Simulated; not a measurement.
**AcB (rocksalt): from the first guess to the electronic structure**

Task: find the zero-pressure cell of AcB (rocksalt) and describe its electrons. This structure was made by substitution into a known type, so it needn't be the compound's stable form.

Computed with an electronic-structure code (DFT PBE, scalar-relativistic, plane waves, PAW, unless a step's input says otherwise).

## Step 1: The system as given

The structure is cubic, space group Fm-3m (No. 225). Conventional cell: a = 5.940 Å, b = 5.940 Å, c = 5.940 Å, α = 90.00°, β = 90.00°, γ = 90.00°. Ac (site symmetry m-3m) has 6 B at 2.97 Å as nearest neighbours. B (site symmetry m-3m) has 6 Ac at 2.97 Å as nearest neighbours.

Coordinates:

```xyz
2
Lattice="0.0000 2.9702 2.9702 2.9702 0.0000 2.9702 2.9702 2.9702 0.0000" Properties=species:S:1:pos:R:3 pbc="T T T"
Ac    2.9702    2.9702    2.9702
B     0.0000    0.0000    0.0000
```

## Step 2: The first run

The input, input.yaml:

```yaml
crystal:
  lattice:
    - [0.0, 2.9701767288, 2.9701767288]
    - [2.9701767288, 0.0, 2.9701767288]
    - [2.9701767288, 2.9701767288, 0.0]
  atoms:
    - { symbol: Ac, position: [0.5, 0.5, 0.5] }
    - { symbol: B, position: [0.0, 0.0, 0.0] }
basis:
  ecutwfc: 600
  ecutrho_ratio: 5
kpoints:
  mp_grid: { grid: [10, 10, 10] }
hamiltonian:
  xc: pbe
scf:
  occupations: { method: gaussian, width: 0.05 }
output:
  forces: true
  stress: true
  eigenvalues: true
```

Command:

```bash
> dft run input.yaml --threads 2 --pin off --max-ram 2662MiB --backend cpu --events-out ev --progress --plain --runs-dir out
```

The program printed, shortened:

```text
Warning: RAYON_NUM_THREADS=2 ignored (pool sized by the plan → 2); use --threads N
[...]
Pseudopotentials: kind: paw
Pseudopotential: Ac, paw, valence charge 21, recommended cutoff 590 eV (normal), Ac.paw
Pseudopotential: B, paw, valence charge 3, recommended cutoff 420 eV (normal), B.paw
Functional definition: PBE
[...]
Crystal: 2 atoms, lattice volume = 52.405 Å³
Basis set: ecut = 600 eV, 1807 PW (Γ), exchange–correlation on 80×80×80 points (8 copies of the dense FFT grid, shifted against one another)
Bands: 16, of which v1, the nominal top of the filled ones, is band 12 counted from 1 (11 counted from 0)
Symmetry: 48 space group operations
Space group: Fm-3m (ITA 225), of the structure as read, at distance tolerance 3.7e-5 Å
k-points: 47 of 1000
[...]
SCF iter   1: F=—  HF=-16189.393854 eV  |F-HF|=—  |Δ(HF+E_count)|=         —  Δρ=3.23e-2  dr2=1.14e0  ethr=3.10e-3  ⟨swp⟩=9.5  Hψ=5293  notcnv=0
[...]
SCF iter   7: F=-16189.147373 eV  HF=-16189.147373 eV  |F-HF|=8.22e-9  |Δ(HF+E_count)|=   2.70e-7  Δρ=5.10e-6  dr2=8.26e-9  ethr=4.17e-10  ⟨swp⟩=9.1  Hψ=4284  notcnv=0
[...]
SCF converged after 7 iterations
Free energy (F): -16189.147373 eV
[...]
E sigma→0 (E₀):  -16189.143241 eV
Entropy (-TS):   -0.008264 eV (-4.132 meV/atom)
Fermi energy:    11.289109 eV
[...]
--- Forces (eV/Å), atoms counted from 1 ---
  atom   1  Ac     0.00000000    -0.00000000     0.00000000
  atom   2  B     -0.00000000     0.00000000     0.00000000
[...]
--- Stress (GPa, compression-positive) ---
       -1.316845       0.000000      -0.000000
       -0.000000      -1.316845      -0.000000
       -0.000000      -0.000000      -1.316845
  P = ⅓ Tr σ = -1.3168 GPa (-13.168 kbar)
--- Band table (eV; the first three rows and the last of 47) ---
  k-point 0: bands = ["-62.2645", "-62.2645", "-62.2645", "-62.2483", "-62.2483", "-23.0783", "-2.4968", "-2.4968", "-2.4968", "4.5557", "12.3602", "12.3602", "12.3602", "13.4909", "13.4909", "13.4909"]
[...]
```

It took 10 s on 2 threads of an x86-64 CPU, shared host; peak memory 0.48 GiB.

Result: volume 26.203 Å³/atom, pressure -1.32 GPa, no gap.

## Step 3: Stepping to 25.973 Å³/atom

input.yaml: that of step 2 with these lines changed.

```diff
@@ -2,5 +2,5 @@
   lattice:
-    - [0.0, 2.9701767288, 2.9701767288]
-    - [2.9701767288, 0.0, 2.9701767288]
-    - [2.9701767288, 2.9701767288, 0.0]
+    - [0.0, 2.9614594737, 2.9614594737]
+    - [2.9614594737, 0.0, 2.9614594737]
+    - [2.9614594737, 2.9614594737, 0.0]
   atoms:
```

Command:

```bash
> dft run input.yaml --threads 2 --pin off --max-ram 2662MiB --backend cpu --events-out ev --progress --plain --runs-dir out
```

The program printed, shortened:

```text
Warning: RAYON_NUM_THREADS=2 ignored (pool sized by the plan → 2); use --threads N
[...]
Pseudopotentials: kind: paw
Pseudopotential: Ac, paw, valence charge 21, recommended cutoff 590 eV (normal), Ac.paw
Pseudopotential: B, paw, valence charge 3, recommended cutoff 420 eV (normal), B.paw
Functional definition: PBE
[...]
Crystal: 2 atoms, lattice volume = 51.945 Å³
Basis set: ecut = 600 eV, 1759 PW (Γ), exchange–correlation on 80×80×80 points (8 copies of the dense FFT grid, shifted against one another)
Bands: 16, of which v1, the nominal top of the filled ones, is band 12 counted from 1 (11 counted from 0)
Symmetry: 48 space group operations
Space group: Fm-3m (ITA 225), of the structure as read, at distance tolerance 3.7e-5 Å
k-points: 47 of 1000
[...]
SCF iter   1: F=—  HF=-16189.401887 eV  |F-HF|=—  |Δ(HF+E_count)|=         —  Δρ=3.27e-2  dr2=1.15e0  ethr=3.10e-3  ⟨swp⟩=9.4  Hψ=5287  notcnv=0
[...]
SCF iter   7: F=-16189.150598 eV  HF=-16189.150598 eV  |F-HF|=8.47e-9  |Δ(HF+E_count)|=   2.35e-7  Δρ=6.85e-6  dr2=1.14e-8  ethr=4.17e-10  ⟨swp⟩=9.3  Hψ=4376  notcnv=0
[...]
SCF converged after 7 iterations
Free energy (F): -16189.150598 eV
[...]
E sigma→0 (E₀):  -16189.146296 eV
Entropy (-TS):   -0.008603 eV (-4.302 meV/atom)
Fermi energy:    11.412051 eV
[...]
--- Forces (eV/Å), atoms counted from 1 ---
  atom   1  Ac     0.00000000    -0.00000000    -0.00000000
  atom   2  B     -0.00000000    -0.00000000    -0.00000000
[...]
--- Stress (GPa, compression-positive) ---
       -0.928705      -0.000000       0.000000
       -0.000000      -0.928705      -0.000000
       -0.000000      -0.000000      -0.928705
  P = ⅓ Tr σ = -0.9287 GPa (-9.287 kbar)
--- Band table (eV; the first three rows and the last of 47) ---
  k-point 0: bands = ["-62.1147", "-62.1147", "-62.1147", "-62.0985", "-62.0985", "-22.9347", "-2.3487", "-2.3487", "-2.3487", "4.6555", "12.4753", "12.4753", "12.4753", "13.6147", "13.6147", "13.6147"]
[...]
```

Wall time 8.2 s (2 threads of an x86-64 CPU, shared host); peak memory 0.48 GiB.

This gives: volume 25.973 Å³/atom, pressure -0.93 GPa, metallic.

## Step 4: Next volume: 25.464 Å³/atom

input.yaml: that of step 3 with these lines changed.

```diff
@@ -2,5 +2,5 @@
   lattice:
-    - [0.0, 2.9614594737, 2.9614594737]
-    - [2.9614594737, 0.0, 2.9614594737]
-    - [2.9614594737, 2.9614594737, 0.0]
+    - [0.0, 2.9419994873, 2.9419994873]
+    - [2.9419994873, 0.0, 2.9419994873]
+    - [2.9419994873, 2.9419994873, 0.0]
   atoms:
```

Command:

```bash
> dft run input.yaml --threads 2 --pin off --max-ram 2662MiB --backend cpu --events-out ev --progress --plain --runs-dir out
```

The program printed, shortened:

```text
Warning: RAYON_NUM_THREADS=2 ignored (pool sized by the plan → 2); use --threads N
[...]
Pseudopotentials: kind: paw
Pseudopotential: Ac, paw, valence charge 21, recommended cutoff 590 eV (normal), Ac.paw
Pseudopotential: B, paw, valence charge 3, recommended cutoff 420 eV (normal), B.paw
Functional definition: PBE
[...]
Crystal: 2 atoms, lattice volume = 50.928 Å³
Basis set: ecut = 600 eV, 1687 PW (Γ), exchange–correlation on 80×80×80 points (8 copies of the dense FFT grid, shifted against one another)
Bands: 16, of which v1, the nominal top of the filled ones, is band 12 counted from 1 (11 counted from 0)
Symmetry: 48 space group operations
Space group: Fm-3m (ITA 225), of the structure as read, at distance tolerance 3.7e-5 Å
k-points: 47 of 1000
[...]
SCF iter   1: F=—  HF=-16189.416282 eV  |F-HF|=—  |Δ(HF+E_count)|=         —  Δρ=3.37e-2  dr2=1.19e0  ethr=3.10e-3  ⟨swp⟩=9.3  Hψ=5257  notcnv=0
[...]
SCF iter   7: F=-16189.153702 eV  HF=-16189.153702 eV  |F-HF|=7.54e-9  |Δ(HF+E_count)|=   2.71e-7  Δρ=5.62e-6  dr2=8.68e-9  ethr=4.17e-10  ⟨swp⟩=8.9  Hψ=4401  notcnv=0
[...]
SCF converged after 7 iterations
Free energy (F): -16189.153702 eV
[...]
E sigma→0 (E₀):  -16189.149190 eV
Entropy (-TS):   -0.009024 eV (-4.512 meV/atom)
Fermi energy:    11.690327 eV
[...]
--- Forces (eV/Å), atoms counted from 1 ---
  atom   1  Ac     0.00000000    -0.00000000    -0.00000000
  atom   2  B     -0.00000000     0.00000000     0.00000000
[...]
--- Stress (GPa, compression-positive) ---
       -0.040688       0.000000       0.000000
        0.000000      -0.040688       0.000000
        0.000000       0.000000      -0.040688
  P = ⅓ Tr σ = -0.0407 GPa (-0.407 kbar)
--- Band table (eV; the first three rows and the last of 47) ---
  k-point 0: bands = ["-61.7766", "-61.7766", "-61.7766", "-61.7603", "-61.7603", "-22.6106", "-2.0137", "-2.0137", "-2.0137", "4.8841", "12.7372", "12.7372", "12.7372", "13.8953", "13.8953", "13.8953"]
[...]
```

It took 10 s on 2 threads of an x86-64 CPU, shared host; peak memory 0.48 GiB.

This gives: volume 25.464 Å³/atom, pressure -0.04 GPa, a metal on this mesh.

## Step 5: The volume search in one table

```
step  level      mesh  relaxed  volume (Å³/atom)  pressure (GPa)
   2    PBE  10×10×10  nothing            26.203           -1.32
   3    PBE  10×10×10  nothing            25.973           -0.93
   4    PBE  10×10×10  nothing            25.464           -0.04
```

The cell before and after:

| cell as typed | before | after | change |
| --- | --- | --- | --- |
| a (Å) | 4.200 | 4.161 | -0.9 % |
| b (Å) | 4.200 | 4.161 | -0.9 % |
| c (Å) | 4.200 | 4.161 | -0.9 % |
| volume (Å³/atom) | 26.203 | 25.464 | -2.8 % |
| shortest distance (Å) | 2.970 | 2.942 | -0.9 % |
| space group | Fm-3m | Fm-3m | same |

## Step 6: The electronic structure

input.yaml: that of step 4 with these lines changed.

```diff
@@ -13,2 +13,7 @@
   mp_grid: { grid: [10, 10, 10] }
+  band_path:
+    path:
+      - [[0.0, 0.0, 0.0], [0.5, 0.0, 0.5], [0.625, 0.25, 0.625]]
+      - [[0.375, 0.375, 0.75], [0.0, 0.0, 0.0], [0.5, 0.5, 0.5], [0.5, 0.25, 0.75], [0.5, 0.0, 0.5]]
+    npoints: 14
 hamiltonian:
@@ -17,2 +22,3 @@
   occupations: { method: gaussian, width: 0.05 }
+  n_extra_bands: 12
 output:
@@ -21 +27,5 @@
   eigenvalues: true
+  populations: true
+  hubbard: { sites: [{ species: Ac, l: f }] }
+  dos: { projected: true, de: 0.02, nscf_kmesh: { grid: [15, 15, 15] } }
+  bader: true
```

Command:

```bash
> dft run input.yaml --threads 2 --pin off --max-ram 2662MiB --backend cpu --events-out ev --progress --plain --runs-dir out
```

The program printed:

```text
Warning: RAYON_NUM_THREADS=2 ignored (pool sized by the plan → 2); use --threads N
Ac: projections on atomic orbitals take those of the free atom [Xe 4f14] 5d10 5f0 6s2 6p6 6d1 7s2, of charge +0.00 (hamiltonian.pseudopotentials.projection_atoms); the dataset's partial waves leave at most 8.6e-6 of an orbital's norm unspanned inside its sphere
scf.n_extra_bands = 12 over 12 filled bands (N_el = 24.0): the run solves 24 bands
Engine: dft, x86_64-unknown-linux-gnu
Pseudopotentials: kind: paw
Pseudopotential: Ac, paw, valence charge 21, recommended cutoff 590 eV (normal), Ac.paw
Pseudopotential: B, paw, valence charge 3, recommended cutoff 420 eV (normal), B.paw
Functional definition: PBE
  parameter kappa = 0.804
  parameter beta = 0.06672455060314922
  exchange = pbe_x(kappa = kappa, mu = beta*pi^2/3)
  correlation = pbe_c(beta = beta)
Crystal: 2 atoms, lattice volume = 50.928 Å³
Basis set: ecut = 600 eV, 1687 PW (Γ), exchange–correlation on 80×80×80 points (8 copies of the dense FFT grid, shifted against one another)
Bands: 24, of which v1, the nominal top of the filled ones, is band 12 counted from 1 (11 counted from 0)
Symmetry: 48 space group operations
Space group: Fm-3m (ITA 225), of the structure as read, at distance tolerance 3.7e-5 Å
k-points: 47 of 1000
Non-local potential: Ac, projectors of the file, l = 0: 3, l = 1: 3, l = 2: 3, l = 3: 3
Non-local potential: B, projectors of the file, l = 0: 2, l = 1: 2, l = 2: 1
PAW form: soft (Blöchl's): semilocal exchange-correlation on the pseudo side does not see the compensation charge
PAW one-centre angular grid: Ac, 590 points (default); XC on 64 Gauss nodes
PAW one-centre angular grid: B, 110 points (default); XC on 64 Gauss nodes
Initial density: superposition of atomic densities (chi_scale 0.1, normalization cell, long waves kept (reshape's long-wave potential 0.00 eV rms))
Initial wavefunctions: pseudopotential atomic-orbital guess
Functional: x = pbe(κ = 0.804, μ = 0.2195149727645171), c = pbe(β = 0.06672455060314922)
SCF iter   1: F=—  HF=-16189.416458 eV  |F-HF|=—  |Δ(HF+E_count)|=         —  Δρ=3.36e-2  dr2=1.18e0  ethr=3.10e-3  ⟨swp⟩=6.9  Hψ=6779  notcnv=0  defer=65
preconditioner: auto → Kerker (q_TF=auto, 2.407 Å⁻¹)  [metal: Δε(μ)=0.011 eV  Ē_g=13.875 eV  σ=0.050 eV  W_gap=0.12  n_scr=14 (ndim 8)  ℏωp=18.0 eV  f_vac=0.000  D(μ)=5.92/eV (n_scr^D=64)]
SCF iter   2: F=—  HF=-16189.181748 eV  |F-HF|=—  |Δ(HF+E_count)|=   2.35e-1  Δρ=1.47e-2  dr2=2.08e-1  ethr=3.10e-3  ⟨swp⟩=2.0  Hψ=1759  notcnv=0  defer=282
SCF iter   3: F=—  HF=-16189.151612 eV  |F-HF|=—  |Δ(HF+E_count)|=   3.01e-2  Δρ=4.70e-3  dr2=1.20e-2  ethr=8.67e-4  ⟨swp⟩=2.0  Hψ=1266  notcnv=0  defer=283
SCF iter   4: F=—  HF=-16189.153572 eV  |F-HF|=—  |Δ(HF+E_count)|=   1.96e-3  Δρ=6.44e-4  dr2=2.52e-4  ethr=4.99e-5  ⟨swp⟩=2.0  Hψ=1208  notcnv=0  defer=284
SCF iter   5: F=—  HF=-16189.153691 eV  |F-HF|=—  |Δ(HF+E_count)|=   1.20e-4  Δρ=1.94e-4  dr2=2.15e-5  ethr=1.05e-6  ⟨swp⟩=2.9  Hψ=1157  notcnv=0  defer=284
SCF iter   6: F=—  HF=-16189.153701 eV  |F-HF|=—  |Δ(HF+E_count)|=   1.00e-5  Δρ=3.75e-5  dr2=6.11e-7  ethr=8.94e-8  ⟨swp⟩=2.0  Hψ=1387  notcnv=0  defer=284
SCF iter   7: F=-16189.153702 eV  HF=-16189.153702 eV  |F-HF|=6.56e-9  |Δ(HF+E_count)|=   2.82e-7  Δρ=4.86e-6  dr2=7.67e-9  ethr=4.17e-10  ⟨swp⟩=12.1  Hψ=7741  notcnv=0
SCF 1 converged in 7 iterations: F = -16189.153702 eV  dr2 = 7.67e-9
NSCF: frozen V_eff on 86 k-points
NSCF: frozen V_eff on 120 k-points
SCF converged after 7 iterations
Free energy (F): -16189.153702 eV
Harris-Foulkes:  -16189.153702 eV  (|F-HF|=6.56e-9)
Internal energy: -16189.144677 eV  (E = F + TS)
E sigma→0 (E₀):  -16189.149190 eV
Entropy (-TS):   -0.009024 eV (-4.512 meV/atom)
Fermi energy:    11.690327 eV
--- Per-component energies (eV) ---
  E_band       = -621.171400
  E_kinetic    = 438.006053
  E_local      = -3397.312244  (includes V_loc(G=0)·N_el)
  E_nonlocal   = 644.672041
  E_hartree    = 1195.376242
  E_xc         = -647.800596
  E_vxc        = -257.704341  (∫ρ·V_xc dr)
  E_paw        = -11729.501630  (= ΣΔE_a)
  E_vpaw       = -439.585780  (= ΣTr[D̂ρ^β])
  E_aug_tail   = 0.000686  (compensation charges beyond the density's cutoff)
  E_ewald      = -2692.585230
  E_smearing   = -0.009024  (= −TS)
  E_closure    = -0.000000  (closes the sum)
  Σ components = -16189.153702   (vs F -16189.153702, Δ=0.00e0)
--- Forces (eV/Å), atoms counted from 1 ---
  atom   1  Ac     0.00000000    -0.00000000     0.00000000
  atom   2  B     -0.00000000     0.00000000     0.00000000
  max |Σ_I F_I| component: 2.76e-28 eV/Å
--- Stress (GPa, compression-positive) ---
       -0.040715      -0.000000      -0.000000
        0.000000      -0.040715       0.000000
       -0.000000      -0.000000      -0.040715
  P = ⅓ Tr σ = -0.0407 GPa (-0.407 kbar)
--- Band table (eV; the first three rows and the last of 47) ---
  k-point 0: bands = ["-61.7765", "-61.7765", "-61.7765", "-61.7603", "-61.7603", "-22.6106", "-2.0137", "-2.0137", "-2.0137", "4.8841", "12.7372", "12.7372", "12.7372", "13.8954", "13.8954", "13.8954", "15.6553", "15.7345", "15.7345", "16.7390", "18.7178", "18.7178", "18.7178", "19.8503"]
  k-point 1: bands = ["-61.7765", "-61.7765", "-61.7765", "-61.7603", "-61.7603", "-22.6050", "-2.1470", "-2.0237", "-2.0237", "5.1196", "12.1882", "12.4013", "12.4013", "13.8898", "14.0923", "14.0923", "16.1339", "16.1507", "16.1507", "17.1583", "18.7058", "18.7058", "18.7235", "19.7984"]
  k-point 2: bands = ["-61.7765", "-61.7765", "-61.7765", "-61.7603", "-61.7603", "-22.5903", "-2.4666", "-2.0497", "-2.0497", "5.7297", "11.1902", "11.7952", "11.7952", "13.9376", "14.5824", "14.5824", "17.0027", "17.0027", "17.0307", "18.1225", "18.6337", "18.6337", "18.7384", "19.6085"]
  k-point 46: bands = ["-61.7765", "-61.7764", "-61.7764", "-61.7603", "-61.7603", "-22.5316", "-2.7944", "-2.6128", "-2.4426", "6.3764", "10.9218", "11.7005", "12.0333", "14.1356", "15.4186", "17.4967", "17.6605", "17.7845", "17.8722", "18.3101", "18.9556", "19.2198", "19.3427", "19.4402"]
--- Löwdin populations: 2 sites ---
  site symbol       q [e]
     0     Ac     20.7453
     1      B      3.2448
  spilling = 0.000412 (of n_electrons = 24.000000)
--- Bader charges: 2 sites ---
  site symbol  charge [e]  shift [e]
     0     Ac      1.3885     0.0000
     1      B     -1.3885     0.0000
  estimated error of the sums over rays = 2.2e-4 e
--- Occupation matrices: 1 shell (Löwdin-built; ε = 2.00e-2, provisional) ---
  Ac0 f_5F: site group Oh (m-3m)
  Ac0 f_5F -      Tr n = 0.1898  λ = 0.012 0.021 0.021 0.021 0.038 0.038 0.038  [7× z3 0.14 (T1u 0.43) T1u(0.43)]
  Tr n, λ and their labels are of the run-group-symmetrised matrices; stabiliser: 96 of 96 elements of G0×{1,Θ} (closed), max defect 1.8e-16 at τ = 4.2e-3
```

Run time: 35 s. Hardware: 2 threads of an x86-64 CPU, shared host; peak memory 0.52 GiB.

Read off: volume 25.464 Å³/atom, pressure -0.04 GPa, metallic.

From the band file, the three levels under and over the Fermi level at the path's corners (eV, zero at the Fermi level):

```
point             filled           empty
    Γ              -6.81  1.05 1.05 1.05
    X        -5.97 -0.25  0.81 1.16 1.16
    U        -5.34 -0.85  0.18 0.43 1.72
    K        -5.34 -0.85  0.18 0.43 1.72
    L  -2.84 -0.89 -0.89  3.78 5.12 5.12
    W        -5.23 -0.95  0.17 0.17 3.06
```

Where fewer filled levels are listed, the next ones belong to bands that lie wholly more than 9 eV under the Fermi level.

Bands that cross the Fermi level on the path (counted from 0), with the number of crossings: 10: 3, 11: 8, 12: 4.

The density of states, summed over windows 1 eV wide (Fermi level at zero):

```
from  to  total  Ac 6d  Ac 5f  B 2p  B 2s
  -7  -6   0.07   0.00   0.00  0.00  0.03
  -6  -5   1.05   0.32   0.03  0.01  0.48
  -5  -4   0.88   0.20   0.07  0.01  0.47
  -4  -3   0.01   0.00   0.00  0.00  0.00
  -3  -2   0.25   0.09   0.01  0.10  0.01
  -2  -1   1.15   0.36   0.08  0.51  0.03
  -1   0   2.32   0.92   0.11  1.14  0.04
   0   1   2.26   0.79   0.17  1.14  0.02
   1   2   0.68   0.26   0.15  0.25  0.01
   2   3   1.11   0.56   0.32  0.19  0.01
   3   4   1.17   0.60   0.41  0.11  0.00
   4   5   2.06   0.81   1.02  0.10  0.02
   5   6   3.99   0.99   2.55  0.25  0.08
```

## Step 7: Outcome

| quantity | value |
| --- | --- |
| space group | Fm-3m (No. 225) |
| conventional cell | a = 5.884 Å, b = 5.884 Å, c = 5.884 Å, α = 90.00°, β = 90.00°, γ = 90.00° |
| volume | 25.464 Å³/atom |
| pressure | -0.04 GPa |
| gap | none (metal) |
| states at the Fermi level | 7.9 per eV per cell |
| Bader charges | Ac +1.39; B -1.39 e |

Over the 3 runs shown the cell moved from 26.20 to 25.46 Å³/atom, a change of -2.8 %, where the pressure is zero within 0.04 GPa. There is no gap at this level of theory; the largest share of the states at the Fermi level is B 2p (46 % of the projected weight, then Ac 6d with 42 %). Ac gives up the most charge, +1.39 e by Bader's partition. Spin–orbit coupling, which matters for such heavy elements, is left out. A separate test found that a distortion of this cell lowers its energy, so it is no minimum.
